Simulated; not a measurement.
# Si5C: a trial structure relaxed, part 2 of 2

The task: take a trial cell of Si5C to zero force and stress.

DFT PBE, scalar-relativistic, plane waves, PAW.

### 5 Spin check on a coarse mesh

input.yaml

```yaml
crystal:
  lattice:
    - [0.0, 3.499471963, 3.499471963]
    - [3.499471963, 0.0, 3.499471963]
    - [3.499471963, 3.499471963, 0.0]
  atoms:
    - { symbol: Si, position: [0.25, 0.25, 0.25] }
    - { symbol: Si, position: [0.6256005933, 0.6256005933, 0.6256005933] }
    - { symbol: Si, position: [0.1231982202, 0.6256005933, 0.6256005933] }
    - { symbol: Si, position: [0.6256005933, 0.6256005933, 0.1231982202] }
    - { symbol: Si, position: [0.6256005933, 0.1231982202, 0.6256005933] }
    - { symbol: C, position: [0.0, 0.0, 0.0], spin: 1.0 }
basis:
  ecutwfc: 420
kpoints:
  mp_grid: { grid: [4, 4, 4] }
hamiltonian:
  xc: pbe
scf:
  occupations: { method: gaussian, width: 0.1 }
  lower_state_search: "off"
output:
  forces: true
  stress: true
  eigenvalues: true
  populations: true
magnetization:
  spin_polarized: true
```

Run with:

```
dft run input.yaml --threads 1 --pin off --max-ram 2560MiB --backend cpu --events-out ev --progress --plain --runs-dir out
```

Output, cut to the lines that bear on the results:

```text
[...]
SCF converged after 25 iterations
Magnetization: 0.0000 μB (12.0000 up, 12.0000 down)
Absolute magnetization: 0.0000 μB (∫|ρ↑−ρ↓|, with the PAW one-centre terms)
Spin contamination: 0.0000 ħ² per cell (⟨S²⟩ above its minimum at these occupations)
[...]
--- Löwdin populations: 6 sites ---
  site symbol       q [e]    m [muB]
     0     Si      3.8020     0.0000
     1     Si      3.7803    -0.0000
     2     Si      3.7803    -0.0000
     3     Si      3.7803    -0.0000
     4     Si      3.7803    -0.0000
     5      C      4.5209     0.0000
  spilling = 0.023162 (of n_electrons = 24.000000)
```

It took 2.2 s on 1 thread of AMD EPYC 9B45 (Zen 5), shared host; peak memory 0.37 GiB.

Site by site:

```
atom  Löwdin electrons
 Si1              3.80
 Si2              3.78
 Si3              3.78
 Si4              3.78
 Si5              3.78
  C6              4.52
```

The Löwdin counts miss 0.56 of the 24 electrons, which the atomic orbitals do not span, so they are no charges.

The same cell is solved with trial moments on C. The largest site moment that stays is 0.00 μB and the cell's total 0.00 μB. The workflow keeps spin only above 0.25 μB on a site, so the next run goes without spin.

### 6 Relaxation on the finer mesh

The end of the coarse run is made exact in the group found at a tolerance of 0.06 Å and reduced to its primitive cell.

Changes to input.yaml since step 5:

```diff
@@ -11,3 +11,3 @@
     - { symbol: Si, position: [0.6256005933, 0.1231982202, 0.6256005933] }
-    - { symbol: C, position: [0.0, 0.0, 0.0], spin: 1.0 }
+    - { symbol: C, position: [0.0, 0.0, 0.0] }
 basis:
@@ -15,3 +15,3 @@
 kpoints:
-  mp_grid: { grid: [4, 4, 4] }
+  mp_grid: { grid: [10, 10, 10] }
 hamiltonian:
@@ -20,3 +20,2 @@
   occupations: { method: gaussian, width: 0.1 }
-  lower_state_search: "off"
 output:
@@ -25,4 +24,10 @@
   eigenvalues: true
-  populations: true
-magnetization:
-  spin_polarized: true
+  write_density: true
+  write_potential: true
+  elf: true
+  volumetric_format: npy
+relax:
+  adjacent_minimum: "off"
+  f_tol: 0.01
+  max_steps: 80
+  cell: { stress_tol: 0.05 }
```

Run with:

```
dft run input.yaml --threads 1 --pin off --max-ram 2560MiB --backend cpu --events-out ev --progress --plain --runs-dir out
```

Output:

```text
Warning: RAYON_NUM_THREADS=1 ignored (pool sized by the plan → 1); use --threads N
[... 9 set-up lines as earlier in the session ...]
Crystal: 6 atoms, lattice volume = 85.711 Å³
Basis set: ecut = 420 eV, 1687 PW (Γ), exchange–correlation on 72×72×72 points (8 copies of the dense FFT grid, shifted against one another)
Bands: 18, of which v1, the nominal top of the filled ones, is band 12 counted from 1 (11 counted from 0)
[... 1 set-up line as earlier in the session ...]
Space group: F-43m (ITA 216), of the structure as read, at distance tolerance 4.4e-5 Å
k-points: 47 of 1000 (time reversal used)
[... 8 set-up lines as earlier in the session ...]
SCF iter   1: F=—  HF=-3421.622711 eV  |F-HF|=—  |Δ(HF+E_count)|=         —  Δρ=2.91e-3  dr2=8.87e-3  ethr=1.77e-3  ⟨swp⟩=6.2  Hψ=4995  notcnv=0
preconditioner: auto → Kerker (q_TF=auto, 2.207 Å⁻¹)  [metal: Δε(μ)=0.027 eV  Ē_g=7.545 eV  σ=0.100 eV  W_gap=0.15  n_scr=14 (ndim 8)  ℏωp=19.6 eV  f_vac=0.000  D(μ)=3.54/eV (n_scr^D=26)]
SCF iter   2: F=—  HF=-3421.622749 eV  |F-HF|=—  |Δ(HF+E_count)|=   3.83e-5  Δρ=1.75e-3  dr2=3.26e-3  ethr=3.70e-5  ⟨swp⟩=1.3  Hψ=1280  notcnv=0
SCF iter   3: F=—  HF=-3421.622414 eV  |F-HF|=—  |Δ(HF+E_count)|=   3.35e-4  Δρ=1.65e-4  dr2=4.35e-5  ethr=1.36e-5  ⟨swp⟩=2.7  Hψ=1363  notcnv=0
SCF iter   4: F=—  HF=-3421.622394 eV  |F-HF|=—  |Δ(HF+E_count)|=   2.03e-5  Δρ=6.85e-5  dr2=6.65e-6  ethr=1.81e-7  ⟨swp⟩=1.3  Hψ=889  notcnv=0
SCF iter   5: F=—  HF=-3421.622393 eV  |F-HF|=—  |Δ(HF+E_count)|=   1.34e-6  Δρ=1.03e-5  dr2=1.01e-7  ethr=2.77e-8  ⟨swp⟩=2.3  Hψ=1366  notcnv=0
SCF iter   6: F=-3421.622393 eV  HF=-3421.622393 eV  |F-HF|=4.78e-10  |Δ(HF+E_count)|=   1.48e-8  Δρ=1.53e-6  dr2=2.03e-9  ethr=4.17e-10  ⟨swp⟩=10.1  Hψ=5849  notcnv=0
SCF 1 converged in 6 iterations: F = -3421.622393 eV  dr2 = 2.03e-9
relax step   1: F+E_penalty+E_count = -3421.62239276 eV  Δ(F+E_penalty+E_count) = +0.000e0 eV  max|allowed force component| = 3.548e-2 eV/Å  Δτ_max = 0.0000 Å  P = +0.474 GPa  Ω = 85.711 Å³  (6 SCF iters, dr2 threshold 1.00e-7 eV, accepted)
Crystal: 6 atoms, lattice volume = 86.010 Å³
[... 2 set-up lines as earlier in the session ...]
iter 1 solved again at ethr=8.21e-7 eV; its pass at ethr=3.10e-3 eV (dr2=1.97e-4 eV) is discarded
SCF iter   1: F=—  HF=-3421.623087 eV  |F-HF|=—  |Δ(HF+E_count)|=         —  Δρ=3.04e-4  dr2=2.14e-4  ethr=8.21e-7  ⟨swp⟩=2.3  Hψ=5224  notcnv=0
preconditioner: auto → Kerker (q_TF=auto, 2.205 Å⁻¹)  [metal: Δε(μ)=0.002 eV  Ē_g=7.524 eV  σ=0.100 eV  W_gap=0.01  n_scr=14 (ndim 8)  ℏωp=19.6 eV  f_vac=0.000  D(μ)=3.56/eV (n_scr^D=26)]
SCF iter   2: F=—  HF=-3421.623045 eV  |F-HF|=—  |Δ(HF+E_count)|=   4.19e-5  Δρ=1.63e-4  dr2=6.17e-5  ethr=8.21e-7  ⟨swp⟩=1.0  Hψ=846  notcnv=0
iter 3 did not close the SCF: its close was put off for the readings that it lacked (scf_convergence_deferred on its scf_iter line)
SCF iter   3: F=-3421.623031 eV  HF=-3421.623031 eV  |F-HF|=1.60e-7  |Δ(HF+E_count)|=   1.43e-5  Δρ=1.70e-5  dr2=3.25e-7  ethr=2.57e-7  ⟨swp⟩=2.6  Hψ=1365  notcnv=0
iter 4 did not close the SCF: its close was put off for the readings that it lacked (scf_convergence_deferred on its scf_iter line)
SCF iter   4: F=-3421.623031 eV  HF=-3421.623031 eV  |F-HF|=1.28e-9  |Δ(HF+E_count)|=   5.28e-8  Δρ=2.48e-6  dr2=5.17e-9  ethr=1.36e-9  ⟨swp⟩=2.3  Hψ=1412  notcnv=0
iter 5 did not close the SCF: its close was put off for the readings that it lacked (scf_convergence_deferred on its scf_iter line)
SCF iter   5: F=-3421.623031 eV  HF=-3421.623031 eV  |F-HF|=2.73e-12  |Δ(HF+E_count)|=  6.96e-11  Δρ=5.62e-7  dr2=2.35e-10  ethr=2.15e-11  ⟨swp⟩=2.4  Hψ=1373  notcnv=0
SCF iter   6: F=-3421.623031 eV  HF=-3421.623031 eV  |F-HF|=4.55e-13  |Δ(HF+E_count)|=  4.46e-11  Δρ=4.94e-8  dr2=1.60e-12  ethr=1.00e-12  ⟨swp⟩=4.0  Hψ=3782  notcnv=0
SCF 2 converged in 6 iterations: F = -3421.623031 eV  dr2 = 1.60e-12
relax step   2: F+E_penalty+E_count = -3421.62303088 eV  Δ(F+E_penalty+E_count) = -6.381e-4 eV  max|allowed force component| = 1.696e-2 eV/Å  Δτ_max = 0.0011 Å  P = +0.151 GPa  Ω = 86.010 Å³  energy of the carried Pulay correction = -1.394e-4 eV  (6 SCF iters, dr2 threshold 5.61e-7 eV, accepted)
Crystal: 6 atoms, lattice volume = 86.152 Å³
iter 1 solved again at ethr=2.89e-7 eV; its pass at ethr=3.10e-3 eV (dr2=6.93e-5 eV) is discarded
SCF iter   1: F=—  HF=-3421.623121 eV  |F-HF|=—  |Δ(HF+E_count)|=         —  Δρ=1.80e-4  dr2=7.63e-5  ethr=2.89e-7  ⟨swp⟩=2.2  Hψ=5228  notcnv=0
preconditioner: auto → Kerker (q_TF=auto, 2.205 Å⁻¹)  [metal: Δε(μ)=0.003 eV  Ē_g=7.516 eV  σ=0.100 eV  W_gap=0.02  n_scr=14 (ndim 8)  ℏωp=19.6 eV  f_vac=0.000  D(μ)=3.55/eV (n_scr^D=26)]
SCF iter   2: F=—  HF=-3421.623100 eV  |F-HF|=—  |Δ(HF+E_count)|=   2.12e-5  Δρ=9.50e-5  dr2=2.12e-5  ethr=2.89e-7  ⟨swp⟩=1.0  Hψ=847  notcnv=0
SCF iter   3: F=—  HF=-3421.623091 eV  |F-HF|=—  |Δ(HF+E_count)|=   9.36e-6  Δρ=1.03e-5  dr2=1.17e-7  ethr=8.84e-8  ⟨swp⟩=2.7  Hψ=1357  notcnv=0
iter 4 did not close the SCF: its close was put off for the readings that it lacked (scf_convergence_deferred on its scf_iter line)
SCF iter   4: F=-3421.623091 eV  HF=-3421.623091 eV  |F-HF|=1.29e-9  |Δ(HF+E_count)|=   1.49e-8  Δρ=1.43e-6  dr2=2.32e-9  ethr=4.85e-10  ⟨swp⟩=2.4  Hψ=1424  notcnv=0
iter 5 did not close the SCF: its close was put off for the readings that it lacked (scf_convergence_deferred on its scf_iter line)
SCF iter   5: F=-3421.623091 eV  HF=-3421.623091 eV  |F-HF|=4.55e-13  |Δ(HF+E_count)|=  2.66e-10  Δρ=3.11e-7  dr2=7.06e-11  ethr=9.68e-12  ⟨swp⟩=2.6  Hψ=1383  notcnv=0
SCF iter   6: F=-3421.623091 eV  HF=-3421.623091 eV  |F-HF|=0.00e0  |Δ(HF+E_count)|=  1.27e-11  Δρ=3.39e-8  dr2=8.58e-13  ethr=1.00e-12  ⟨swp⟩=4.0  Hψ=3624  notcnv=0
SCF 3 converged in 6 iterations: F = -3421.623091 eV  dr2 = 8.58e-13
relax step   3: F+E_penalty+E_count = -3421.62309085 eV  Δ(F+E_penalty+E_count) = -5.996e-5 eV  max|allowed force component| = 6.420e-4 eV/Å  Δτ_max = 0.0010 Å  P = +0.000 GPa  Ω = 86.152 Å³  energy of the carried Pulay correction = -2.054e-4 eV  (6 SCF iters, accepted)
[... 1 set-up line as earlier in the session ...]
iter 1 solved again at ethr=3.96e-7 eV; its pass at ethr=3.10e-3 eV (dr2=9.49e-5 eV) is discarded
SCF iter   1: F=—  HF=-3421.623312 eV  |F-HF|=—  |Δ(HF+E_count)|=         —  Δρ=9.42e-6  dr2=3.43e-8  ethr=3.96e-7  ⟨swp⟩=3.0  Hψ=7198  notcnv=0
eigensolver tolerance schedule: the retry pair's looser diagonalisation over-reported the residual by 2768.66 of it (diagonalisation noise at 0.55 of the residual, at the tolerance the schedule requests for it); recorded, not acted on — ethr = c·dr2/N_el stays at c = 1.0e-1
preconditioner: auto → Kerker (q_TF=auto, 2.205 Å⁻¹)  [metal: Δε(μ)=0.002 eV  Ē_g=7.516 eV  σ=0.100 eV  W_gap=0.01  n_scr=14 (ndim 8)  ℏωp=19.6 eV  f_vac=0.000  D(μ)=3.55/eV (n_scr^D=26)]
SCF iter   2: F=—  HF=-3421.623302 eV  |F-HF|=—  |Δ(HF+E_count)|=   9.51e-6  Δρ=4.85e-6  dr2=6.66e-9  ethr=1.43e-10  ⟨swp⟩=2.4  Hψ=1419  notcnv=0
iter 3 did not close the SCF: its close was put off for the readings that it lacked (scf_convergence_deferred on its scf_iter line)
SCF iter   3: F=-3421.623302 eV  HF=-3421.623302 eV  |F-HF|=1.05e-10  |Δ(HF+E_count)|=   1.29e-8  Δρ=4.34e-7  dr2=4.01e-11  ethr=2.78e-11  ⟨swp⟩=2.1  Hψ=1353  notcnv=0
iter 4 did not close the SCF: its close was put off for the readings that it lacked (scf_convergence_deferred on its scf_iter line)
SCF iter   4: F=-3421.623302 eV  HF=-3421.623302 eV  |F-HF|=3.64e-12  |Δ(HF+E_count)|=  1.17e-10  Δρ=1.11e-7  dr2=4.30e-12  ethr=1.00e-12  ⟨swp⟩=1.0  Hψ=846  notcnv=0
iter 5 did not close the SCF: its close was put off for the readings that it lacked (scf_convergence_deferred on its scf_iter line)
SCF iter   5: F=-3421.623302 eV  HF=-3421.623302 eV  |F-HF|=1.82e-12  |Δ(HF+E_count)|=  5.00e-12  Δρ=6.21e-9  dr2=2.62e-14  ethr=1.00e-12  ⟨swp⟩=1.0  Hψ=846  notcnv=0
iter 6 did not close the SCF: its close was put off for the readings that it lacked (scf_convergence_deferred on its scf_iter line)
SCF iter   6: F=-3421.623302 eV  HF=-3421.623302 eV  |F-HF|=2.27e-12  |Δ(HF+E_count)|=  1.82e-12  Δρ=1.28e-9  dr2=1.31e-15  ethr=1.00e-12  ⟨swp⟩=1.0  Hψ=846  notcnv=0
SCF iter   7: F=-3421.623302 eV  HF=-3421.623302 eV  |F-HF|=9.09e-13  |Δ(HF+E_count)|=  9.09e-13  Δρ=4.16e-10  dr2=2.57e-16  ethr=1.00e-12  ⟨swp⟩=2.0  Hψ=2461  notcnv=0
SCF 4 converged in 7 iterations: F = -3421.623302 eV  dr2 = 2.57e-16
relax step   4: F+E_penalty+E_count = -3421.62330217 eV  Δ(F+E_penalty+E_count) = -2.113e-4 eV  max|allowed force component| = 6.444e-4 eV/Å  Δτ_max = 0.0000 Å  P = +0.004 GPa  Ω = 86.152 Å³  stress off target by 3.70e-3 GPa  SCF on the basis re-selected at this cell (its energy is not comparable with the rows above)  (7 SCF iters)
basis re-selected at this cell: Δ(F+E_penalty+E_count) = -2.113e-4 eV, ΔP = +0.004 GPa vs the last step (what re-selecting the basis moved, of the pressure what is left beyond the Pulay correction that the steps carried, after the strain that the cell walked since its last selection, with what the two solves' SCF thresholds leave and, on support functions, any second-order correction that the steps lacked; it is no measure of the basis error at this ecutwfc). This SCF's stress stands 3.70e-3 GPa from its target on what of the cell is left free (relax.cell.stress_tol is 5.00e-2 GPa) and its largest allowed force component is 6.44e-4 eV/Å (relax.f_tol is 1.00e-2 eV/Å): within both
SCF converged after 7 iterations
Free energy (F): -3421.623302 eV
Harris-Foulkes:  -3421.623302 eV  (|F-HF|=9.09e-13)
Internal energy: -3421.605546 eV  (E = F + TS)
E sigma→0 (E₀):  -3421.614424 eV
Entropy (-TS):   -0.017756 eV (-2.959 meV/atom)
Fermi energy:    9.288651 eV
--- Per-component energies (eV) ---
  E_band       = 89.665956
  E_kinetic    = 279.050861
  E_local      = -86.223979  (includes V_loc(G=0)·N_el)
  E_nonlocal   = 156.515719
  E_hartree    = 23.487246
  E_xc         = -324.089045
  E_vxc        = -293.152418  (∫ρ·V_xc dr)
  E_paw        = -2657.917388  (= ΣΔE_a)
  E_vpaw       = -13.498755  (= ΣTr[D̂ρ^β])
  E_aug_tail   = 0.000037  (compensation charges beyond the density's cutoff)
  E_ewald      = -812.428996
  E_smearing   = -0.017756  (= −TS)
  E_closure    = 0.000000  (closes the sum)
  Σ components = -3421.623302   (vs F -3421.623302, Δ=0.00e0)
--- Forces (eV/Å), atoms counted from 1 ---
  atom   1  Si     0.00000000     0.00000000     0.00000000
  atom   2  Si    -0.00064441    -0.00064441    -0.00064441
  atom   3  Si    -0.00064441     0.00064441     0.00064441
  atom   4  Si     0.00064441     0.00064441    -0.00064441
  atom   5  Si     0.00064441    -0.00064441     0.00064441
  atom   6  C      0.00000000     0.00000000     0.00000000
  max |Σ_I F_I| component: 1.90e-16 eV/Å
--- Stress (GPa, compression-positive) ---
        0.003700      -0.000000      -0.000000
        0.000000       0.003700       0.000000
        0.000000       0.000000       0.003700
  P = ⅓ Tr σ = 0.0037 GPa (0.037 kbar)
--- Band table (eV; the first three rows and the last of 47) ---
  k-point 0: bands = ["-4.9328", "1.0019", "1.9588", "4.2516", "4.2516", "4.2516", "4.2679", "4.2679", "4.2679", "4.3860", "7.2814", "7.2814", "7.2814", "7.4855", "7.4855", "13.2441", "13.2441", "13.2441"]
  k-point 1: bands = ["-4.8502", "0.8302", "1.6520", "3.4185", "3.7991", "3.7991", "4.3492", "4.8040", "4.8040", "5.6648", "6.5259", "6.5259", "7.6565", "8.4432", "8.4432", "12.6633", "13.1630", "13.1630"]
  k-point 2: bands = ["-4.6044", "0.1573", "1.1941", "2.9774", "3.4698", "3.4698", "4.6109", "5.0818", "5.0818", "6.2512", "6.2512", "7.2831", "8.5938", "9.5957", "9.5957", "11.4667", "12.8037", "12.8037"]
  k-point 46: bands = ["-2.1281", "-2.0311", "-0.9668", "-0.2698", "3.0641", "3.8526", "5.0245", "5.4448", "8.5877", "9.2546", "9.4576", "9.6200", "9.6449", "9.9412", "10.3557", "11.2649", "12.1676", "13.2298"]
--- Relaxed structure (3 steps of the walk, 3 accepted, 1 SCFs on fresh bases) ---
  F+E_penalty+E_count = -3421.62330217 eV   max|allowed force component| = 6.444e-4 eV/Å   (the final SCF, on the basis selected at the relaxed cell)
  cell:  # Å, volume = 86.1516 Å³
    - [1.2738430082238965e-34, 3.5054548455549055, 3.5054548455549055]
    - [3.5054548455549055, 8.916901057567282e-34, 3.5054548455549055]
    - [3.5054548455549055, 3.5054548455549055, 3.515806702697957e-33]
  atoms:
    - { symbol: Si, position: [0.25, 0.25, 0.25] }
    - { symbol: Si, position: [0.6254312181259088, 0.6254312181259088, 0.6254312181259088] }
    - { symbol: Si, position: [0.12370634562227345, 0.6254312181259088, 0.6254312181259088] }
    - { symbol: Si, position: [0.6254312181259088, 0.6254312181259088, 0.12370634562227345] }
    - { symbol: Si, position: [0.6254312181259088, 0.12370634562227345, 0.6254312181259088] }
    - { symbol: C, position: [-5.163649746748711e-21, -1.0327296262320012e-20, 1.549093631554689e-20] }
```

Run time: 9.6 s. Hardware: 1 thread of AMD EPYC 9B45 (Zen 5), shared host; peak memory 0.43 GiB.

The steps of the relaxation:

| step | energy from step 1 (eV/cell) | largest force component (eV/Å) | pressure (GPa) | volume (Å³) |
| --- | --- | --- | --- | --- |
| 1 | 0.0000 | 0.0355 | 0.47 | 85.71 |
| 2 | -0.0006 | 0.0170 | 0.15 | 86.01 |
| 3 | -0.0007 | 0.0006 | 0.00 | 86.15 |
| 4 | -0.0009 | 0.0006 | 0.00 | 86.15 |

Step 1 is the start. Step 4 repeats the geometry before it on a plane-wave basis chosen anew for that cell, so its energy need not be comparable with the rows above.

Lengths and angles in the start's conventional setting:

|  | before | after | change |
| --- | --- | --- | --- |
| a (Å) | 6.999 | 7.011 | +0.2 % |
| b (Å) | 6.999 | 7.011 | +0.2 % |
| c (Å) | 6.999 | 7.011 | +0.2 % |
| volume (Å³/atom) | 14.29 | 14.36 | +0.5 % |
| shortest distance (Å) | 2.463 | 2.470 | +0.3 % |
| space group (0.01 Å) | F-43m | F-43m | same |

The run keeps the 24 symmetry operations of the start, so it could not have lowered the symmetry.

Axes a, b and c in the maps are those of this run's conventional cell (a, b, c = 7.011, 7.011, 7.011 Å).

Density in a lattice plane of the grid's cell (edges 7.01 and 7.01 Å, at 0.125 of the third edge), which holds Si.

Ten even steps from '0' (0.11 e/Å³) to '9' (0.45 e/Å³):
```
753100124456897566521136
321001223335872026631122
100113443334762027852111
100135654323576579865432
211346664311246788888764
532345653100123456897567
743334431100111125872026
853332210012322113662027
865442100135763112566579
888765210148984101256788
897566521136753100124456
872026631122321001223335
762027852111100113443334
576579865432100135654323
246788888764211346664311
123456897567532345653100
111125872026743334431100
322113662027853332210012
763112566579865442100135
984101256788888765210148
```
Columns run along the first of these edges and rows up along the second, over one cell in 24 and 20 even steps from the bottom left corner. Atoms in the plane (fractional): Si at (0.13, 0.37), Si at (0.63, 0.87), Si at (0.37, 0.13), Si at (0.87, 0.63).

ELF in the same plane.

Ten even steps from ' ' (0.16) to '@' (0.73):
```
%%##==..    ::==++****##@@%%**==++####--  ..==##
==--..    ::--------==**%%**--++--++%%++..  ..--
      ..--**##**++----**%%++--++--**%%**--..    
..    --##%%@@@@##==--++####++==**%%@@##**++==::
==::::++%%@@@@@@%%++::::==##%%%%@@@@@@@@@@%%%%##
##++--==##@@@@%%##--    ..::==++**##@@%%**==++##
%%**----++**##**--..          ..--**%%**--++--++
%%**==--------::    ..--==--..  ..++%%++--++--**
@@##****++==::    ..==##%%##==..  --####++==**%%
%%@@@@%%%%##==..  ::**%%@@%%**::  ..==##%%%%@@@@
@@%%**==++####--  ..==##%%##==..    ::==++****##
%%**--++--++%%++..  ..--==--..    ::--------==**
%%++--++--**%%**--..          ..--**##**++----**
####++==**%%@@##**++==::..    --##%%@@@@##==--++
==##%%%%@@@@@@@@@@%%%%##==::::++%%@@@@@@%%++::::
..::==++**##@@%%**==++####++--==##@@@@%%##--    
      ..--**%%**--++--++%%**----++**##**--..    
==--..  ..++%%++--++--**%%**==--------::    ..--
%%##==..  --####++==**%%@@##****++==::    ..==##
@@%%**::  ..==##%%%%@@@@%%@@@@%%%%##==..  ::**%%
```
Columns run along the first of these edges and rows up along the second, over one cell in 24 and 20 even steps from the bottom left corner. Atoms in the plane (fractional): Si at (0.13, 0.37), Si at (0.63, 0.87), Si at (0.37, 0.13), Si at (0.87, 0.63).

Both are smooth fields of the valence electrons: close to the nuclei they are not physical.

Outside the cores ELF peaks at 0.83 in the shell around C, 0.7 Å from C; 0.76 on the Si–Si line, 1.0 Å from Si; 0.75 in the shell around Si, 0.8 Å from Si.

### 7 Variant: symmetry.detect false

input.yaml

```yaml
crystal:
  lattice:
    - [0.0, 3.5054548456, 3.5054548456]
    - [3.5054548456, 0.0, 3.5054548456]
    - [3.5054548456, 3.5054548456, 0.0]
  atoms:
    - { symbol: Si, position: [0.25, 0.25, 0.25] }
    - { symbol: Si, position: [0.6254312181, 0.6254312181, 0.6254312181] }
    - { symbol: Si, position: [0.1237063456, 0.6254312181, 0.6254312181] }
    - { symbol: Si, position: [0.6254312181, 0.6254312181, 0.1237063456] }
    - { symbol: Si, position: [0.6254312181, 0.1237063456, 0.6254312181] }
    - { symbol: C, position: [0.0, 0.0, 0.0] }
  symmetry: { detect: false }
basis:
  ecutwfc: 420
kpoints:
  mp_grid: { grid: [10, 10, 10] }
hamiltonian:
  xc: pbe
scf:
  occupations: { method: gaussian, width: 0.1 }
output:
  forces: true
  eigenvalues: true
  stress: true
```

Run with:

```
dft run input.yaml --threads 1 --pin off --max-ram 2560MiB --backend cpu --events-out ev --progress --plain --runs-dir out
```

Output, cut to the lines that bear on the results:

```text
Warning: RAYON_NUM_THREADS=1 ignored (pool sized by the plan → 1); use --threads N
[...]
[... 4 set-up lines as earlier in the session ...]
[...]
Crystal: 6 atoms, lattice volume = 86.152 Å³
[...]
  atom   6  C      0.00000007     0.00000003    -0.00000004
[...]
--- Stress (GPa, compression-positive) ---
        0.003730       0.000000       0.000000
        0.000000       0.003730       0.000000
        0.000000       0.000000       0.003730
  P = ⅓ Tr σ = 0.0037 GPa (0.037 kbar)
--- Band table (eV; the first three rows and the last of 504) ---
  k-point 0: bands = ["-4.9328", "1.0019", "1.9589", "4.2516", "4.2516", "4.2516", "4.2679", "4.2679", "4.2679", "4.3861", "7.2814", "7.2814", "7.2814", "7.4855", "7.4855", "13.2441", "13.2441", "13.2441"]
[...]
```

Run time: 20 s. Hardware: 1 thread of AMD EPYC 9B45 (Zen 5), shared host; peak memory 0.96 GiB.

| run | ending | energy change | pressure (GPa) | gap (eV) | force (eV/Å) | cycles | time |
| --- | --- | --- | --- | --- | --- | --- | --- |
| step 6 | converged | 0 | 0.0 | 0.00 | 0.00 | - | 9.6 s |
| variant | converged | 0.0 meV/atom | 0.0 | 0.00 | 0.00 | 6 | 20 s |

Same state: the changed use of symmetry leaves the energy within 0.5 meV/atom.

### 8 Results

This closing draws on all 2 parts. Changes of volume or cell count from the first structure of part 1.

| quantity | value |
| --- | --- |
| symmetry at the end (tolerance 0.05 Å) | space group F-43m (No. 216) |
| conventional cell | a = 7.011 Å, b = 7.011 Å, c = 7.011 Å, α = 90.00°, β = 90.00°, γ = 90.00° |
| volume | 14.36 Å³/atom |
| energy over the elements | +1.40 eV/atom |
| gap on the mesh | none (metal) |

The space group F-43m (No. 216) is kept, and the volume per atom shrinks by 13.4 % from the first guess. The formation energy is positive, so the separate elements lie lower. No finished test with a distortion of lower symmetry is shown, so the end may be a saddle point. Other magnetic orders were not searched.
